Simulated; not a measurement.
Below is the output of a Python script on the Python package of the program (0.2.0) that makes a single point in a Gaussian basis of C₃H₅BO₂, SMILES OB(O)C1C=C1. Write a script that gives it. Use: B3LYP, def2-SVP basis, multiplicity 1.

```yaml
atoms:
  - { symbol: O, position_ang: [1.8908, -1.0186, -0.2585] }
  - { symbol: B, position_ang: [0.9517, 0.0815, -0.0549] }
  - { symbol: O, position_ang: [1.4060, 1.3140, 0.5868] }
  - { symbol: C, position_ang: [-0.5411, -0.0451, -0.5899] }
  - { symbol: C, position_ang: [-1.3485, -0.8336, 0.2385] }
  - { symbol: C, position_ang: [-1.4944, 0.6106, 0.1986] }
  - { symbol: H, position_ang: [1.8025, -1.5773, 0.5546] }
  - { symbol: H, position_ang: [1.7399, 1.8759, -0.1573] }
  - { symbol: H, position_ang: [-0.7760, -0.1248, -1.6711] }
  - { symbol: H, position_ang: [-1.6478, -1.8026, 0.6225] }
  - { symbol: H, position_ang: [-1.9831, 1.5199, 0.5306] }
```

```console
$ python c3h5bo2_energy.py
crystal:
  periodic: [false, false, false]
  atoms:
    - { symbol: O, position_ang: [1.8908, -1.0186, -0.2585] }
    - { symbol: B, position_ang: [0.9517, 0.0815, -0.0549] }
    - { symbol: O, position_ang: [1.406, 1.314, 0.5868] }
    - { symbol: C, position_ang: [-0.5411, -0.0451, -0.5899] }
    - { symbol: C, position_ang: [-1.3485, -0.8336, 0.2385] }
    - { symbol: C, position_ang: [-1.4944, 0.6106, 0.1986] }
    - { symbol: H, position_ang: [1.8025, -1.5773, 0.5546] }
    - { symbol: H, position_ang: [1.7399, 1.8759, -0.1573] }
    - { symbol: H, position_ang: [-0.776, -0.1248, -1.6711] }
    - { symbol: H, position_ang: [-1.6478, -1.8026, 0.6225] }
    - { symbol: H, position_ang: [-1.9831, 1.5199, 0.5306] }
basis:
  gaussian:
    orbitals: def2-SVP
hamiltonian:
  xc: b3lyp
output:
  forces: true

converged              True
free_energy_ev         -7954.660536535479
reference_energy_ev    -7954.660536535479
n_frozen               0
n_occupied             [22, 22]
n_virtual              [87, 87]
mean field: -292.3283829 Ha, <S^2> = 0.0000, stability: minimum
largest force 7.2344 eV/A, rms 2.2455
   atom  mulliken  lowdin
0     O    -0.223   0.174
1     B     0.076  -0.499
2     O    -0.234   0.170
3     C     0.166  -0.054
4     C    -0.146   0.030
5     C    -0.073   0.059
6     H     0.188   0.033
7     H     0.194   0.037
8     H     0.005  -0.001
9     H     0.021   0.025
10    H     0.026   0.027
dipole (e A): [-0.2251 -0.0082  0.0232]
```

One script that gives this output:

`c3h5bo2_energy.py`
```python
from dataclasses import dataclass

import dft as az
import numpy as np
import pandas as pd


@dataclass(frozen=True)
class Settings:
    basis: str = "def2-SVP"
    xc: str = "b3lyp"


opts = Settings()

c3h5bo2 = (
    az.Crystal.molecule()
    .atom("O", (1.8908, -1.0186, -0.2585))
    .atom("B", (0.9517, 0.0815, -0.0549))
    .atom("O", (1.406, 1.314, 0.5868))
    .atom("C", (-0.5411, -0.0451, -0.5899))
    .atom("C", (-1.3485, -0.8336, 0.2385))
    .atom("C", (-1.4944, 0.6106, 0.1986))
    .atom("H", (1.8025, -1.5773, 0.5546))
    .atom("H", (1.7399, 1.8759, -0.1573))
    .atom("H", (-0.776, -0.1248, -1.6711))
    .atom("H", (-1.6478, -1.8026, 0.6225))
    .atom("H", (-1.9831, 1.5199, 0.5306))
)

setup = (
    c3h5bo2.calculation()
    .basis(gaussian=opts.basis)
    .functional(opts.xc)
    .forces()
)
print(setup.to_yaml())
outcome = setup.run()
summary = outcome.report

for key in ("converged", "free_energy_ev", "reference_energy_ev", "n_frozen", "n_occupied", "n_virtual"):
    print(f"{key:22s} {summary[key]}")

state = summary["mean_field"]["state"]
print(f"mean field: {state['energy']['hartree']:.7f} Ha, <S^2> = {abs(state['spin_squared']):.4f}, stability: {state.get('stability', {}).get('kind')}")

symbols = [site.symbol for site in c3h5bo2.cartesian_sites]
forces = np.array(summary["forces_ev_ang"])
print("largest force", round(float(np.linalg.norm(forces, axis=1).max()), 4), "eV/A, rms", round(float(np.sqrt((forces ** 2).mean())), 4))

charges = summary["charge_distribution"]
table = pd.DataFrame({"atom": symbols, "mulliken": charges["mulliken_charges_e"], "lowdin": charges["lowdin_charges_e"]})
print(table.round(3).to_string())
print("dipole (e A):", np.round(charges["dipole_moment_e_ang"], 4) + 0.0)
```

Total energies depend on the basis set; only differences at equal settings carry meaning. The geometry is a force-field or estimated start, not a minimum of this method, and the basis set is short of its limit. The Löwdin charges here are taken after orthogonalising the functions within each atom; they differ from plain Löwdin charges, and their signs can be unphysical. b3lyp holds the VWN-RPA fit, as in Gaussian; the form of ORCA and Turbomole is b3lyp5. The whole script took 3.1 s on 1 thread of Intel(R) Xeon(R) 6975P-C (Granite Rapids), with other jobs on the host, peak memory 0.33 GiB.

(Lines on the test bed's own set-up are left out of the output.)
